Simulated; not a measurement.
# TlAgS2: how the settings move a single-point run

Question: which choices in the input matter for TlAgS2? The cell is built on a prototype (ordering on zincblende) and needn't be the phase found in nature.

Program: an electronic-structure code. Level of theory: reference: DFT, r2SCAN, plane waves, PAW. These are calculated values, not measurements.

4 further runs of the same task are left out: 1 for a known fault of the program, 3 that didn't finish.

### Step 1. The structure to begin with

Symmetry: R3m, No. 160, trigonal system. The conventional cell has a = 4.198 Å, b = 4.198 Å, c = 20.342 Å, α = 90.00°, β = 90.00°, γ = 120.00°. Around Ag (site symmetry 3m) lie 4 S at 2.49 to 2.63 Å. Tl (site symmetry 3m) is surrounded by 4 S at 2.49 to 2.66 Å. S (site symmetry 3m) has 1 Tl at 2.49 Å and 3 Ag at 2.49 Å as nearest neighbours. S (site symmetry 3m) has 1 Ag at 2.63 Å and 3 Tl at 2.66 Å as nearest neighbours.

Coordinates:

```cif
data_structure
_symmetry_space_group_name_H-M 'R3m:H'
_symmetry_Int_Tables_number 160
_cell_length_a 4.1978
_cell_length_b 4.1978
_cell_length_c 20.3419
_cell_angle_alpha 90.000
_cell_angle_beta 90.000
_cell_angle_gamma 120.000
_cell_volume 310.43
loop_
_atom_site_label
_atom_site_type_symbol
_atom_site_symmetry_multiplicity
_atom_site_Wyckoff_symbol
_atom_site_fract_x
_atom_site_fract_y
_atom_site_fract_z
_atom_site_occupancy
Ag1 Ag 3 a 0.66667 0.33333 0.32500 1
Tl1 Tl 3 a 0.33333 0.66667 0.17436 1
S1 S 3 a 0.33333 0.66667 0.29657 1
S2 S 3 a 0.00000 0.00000 0.12074 1
```

### Step 2. Baseline

input.yaml

```yaml
crystal:
  lattice:
    - [2.098895134, 1.2117976706, 6.7806300136]
    - [-2.098895134, 1.2117976706, 6.7806300136]
    - [0.0, -2.4235953412, 6.7806300136]
  atoms:
    - { symbol: Ag, position: [1.0083351356, 0.0083351356, 0.0083351356] }
    - { symbol: Tl, position: [0.4923072125, 0.4923072125, 0.4923072125] }
    - { symbol: S, position: [0.3700971958, 0.3700971958, 0.3700971958] }
    - { symbol: S, position: [0.8792604561, 0.8792604561, 0.8792604561] }
kpoints:
  mp_grid: { grid: [6, 6, 6] }
hamiltonian:
  xc: r2scan
scf:
  occupations: { method: fermi_dirac, width: 0.02 }
  n_extra_bands: 5
output:
  forces: true
  stress: true
  eigenvalues: true
```

Run with:

```console
$ dft run input.yaml --threads 4 --pin off --max-ram 3686MiB --backend cpu --events-out ev --progress --plain --runs-dir out
```

### Step 3. Changed: accuracy low

input.yaml: that of step 2 with these lines changed.

```diff
@@ -21 +21,2 @@
   eigenvalues: true
+accuracy: low
```

### Step 4. Variant: mixing.beta 0.05

input.yaml: that of step 2 with these lines changed.

```diff
@@ -17,2 +17,4 @@
   n_extra_bands: 5
+  mixing: { beta: 0.05 }
+  max_iter: 52
 output:
```

### Step 5. Changing settings: preconditioner kerker

input.yaml: that of step 2 with these lines changed.

```diff
@@ -17,2 +17,3 @@
   n_extra_bands: 5
+  mixing: { preconditioner: kerker }
 output:
```

### Step 6. Changing settings: preconditioner none

input.yaml: that of step 2 with these lines changed.

```diff
@@ -17,2 +17,3 @@
   n_extra_bands: 5
+  mixing: { preconditioner: none }
 output:
```

### Step 7. Changing settings: symmetry.detect false

input.yaml: that of step 2 with these lines changed.

```diff
@@ -10,2 +10,3 @@
     - { symbol: S, position: [0.8792604561, 0.8792604561, 0.8792604561] }
+  symmetry: { detect: false }
 kpoints:
```

### Step 8. Changed: occupations.method methfessel_paxton, occupations.width 0.05

input.yaml: that of step 2 with these lines changed.

```diff
@@ -15,3 +15,3 @@
 scf:
-  occupations: { method: fermi_dirac, width: 0.02 }
+  occupations: { method: methfessel_paxton, width: 0.05 }
   n_extra_bands: 5
```

What does the calculation give? Wanted: for each run, ending; energy change; pressure; gap; force.

As calculated:

```
                                                            run     ending       energy change  pressure (GPa)  gap (eV)  force (eV/Å)  cycles  time
                                                      reference  converged                   0             0.0      0.00          0.00       8  12 s
                                                1: accuracy low  converged        0.0 meV/atom             0.0      0.00          0.00       8  11 s
                                            2: mixing.beta 0.05  converged        0.0 meV/atom             0.0      0.00          0.00       8  12 s
                                       3: preconditioner kerker  converged        0.0 meV/atom             0.0      0.00          0.00       9  12 s
                                         4: preconditioner none  converged        0.0 meV/atom             0.0      0.00          0.00       9  12 s
                                       5: symmetry.detect false  converged        0.0 meV/atom             0.0      0.00          0.00       8  34 s
6: occupations.method methfessel_paxton, occupations.width 0.05  converged  0.0 meV/atom (σ→0)             0.0      0.00          0.01       8  12 s
```

Residual by cycle in the longest SCF loop of each run; runs are numbered as in the table. The quantity is the density residual dr2, in eV.

```
cycle  reference    run 1    run 2    run 3    run 4    run 5   run 6
    1      0.123    0.123    0.123    0.123    0.123    0.123    0.12
    2     0.0224   0.0224     0.11   0.0189    0.198   0.0224   0.026
    3    0.00122  0.00122   0.0124   0.0061  0.00335  0.00122  0.0271
    4     3.3e-4   3.3e-4  0.00131  0.00127   6.8e-4   3.3e-4  3.9e-4
    5     2.3e-5   2.3e-5   1.3e-4   2.4e-4   5.6e-5   2.3e-5  1.8e-4
    6     4.2e-6   4.2e-6   2.1e-5   2.9e-5   7.5e-6   4.2e-6  4.1e-6
    7     3.7e-7   3.7e-7   1.0e-6   1.9e-6   1.9e-6   3.7e-7  2.2e-7
    8     2.1e-8   2.1e-8   4.2e-8   2.6e-7   1.2e-7   2.0e-8  2.0e-8
    9          -        -        -   4.4e-8   7.3e-9        -       -
```

What this shows: Of the converged runs whose energies compare with the reference's, none moves it noticeably. Of the variants the dearest is «symmetry.detect false» (34 s), the cheapest «accuracy low» (11 s), on a shared host.

Timing: 7 timed runs behind this (inputs of 4 atoms) took 11 to 34 s of wall time each (median 12 s), on 4 threads (processor not recorded). Among them: r2SCAN single point, 12 s. The program was a development build.
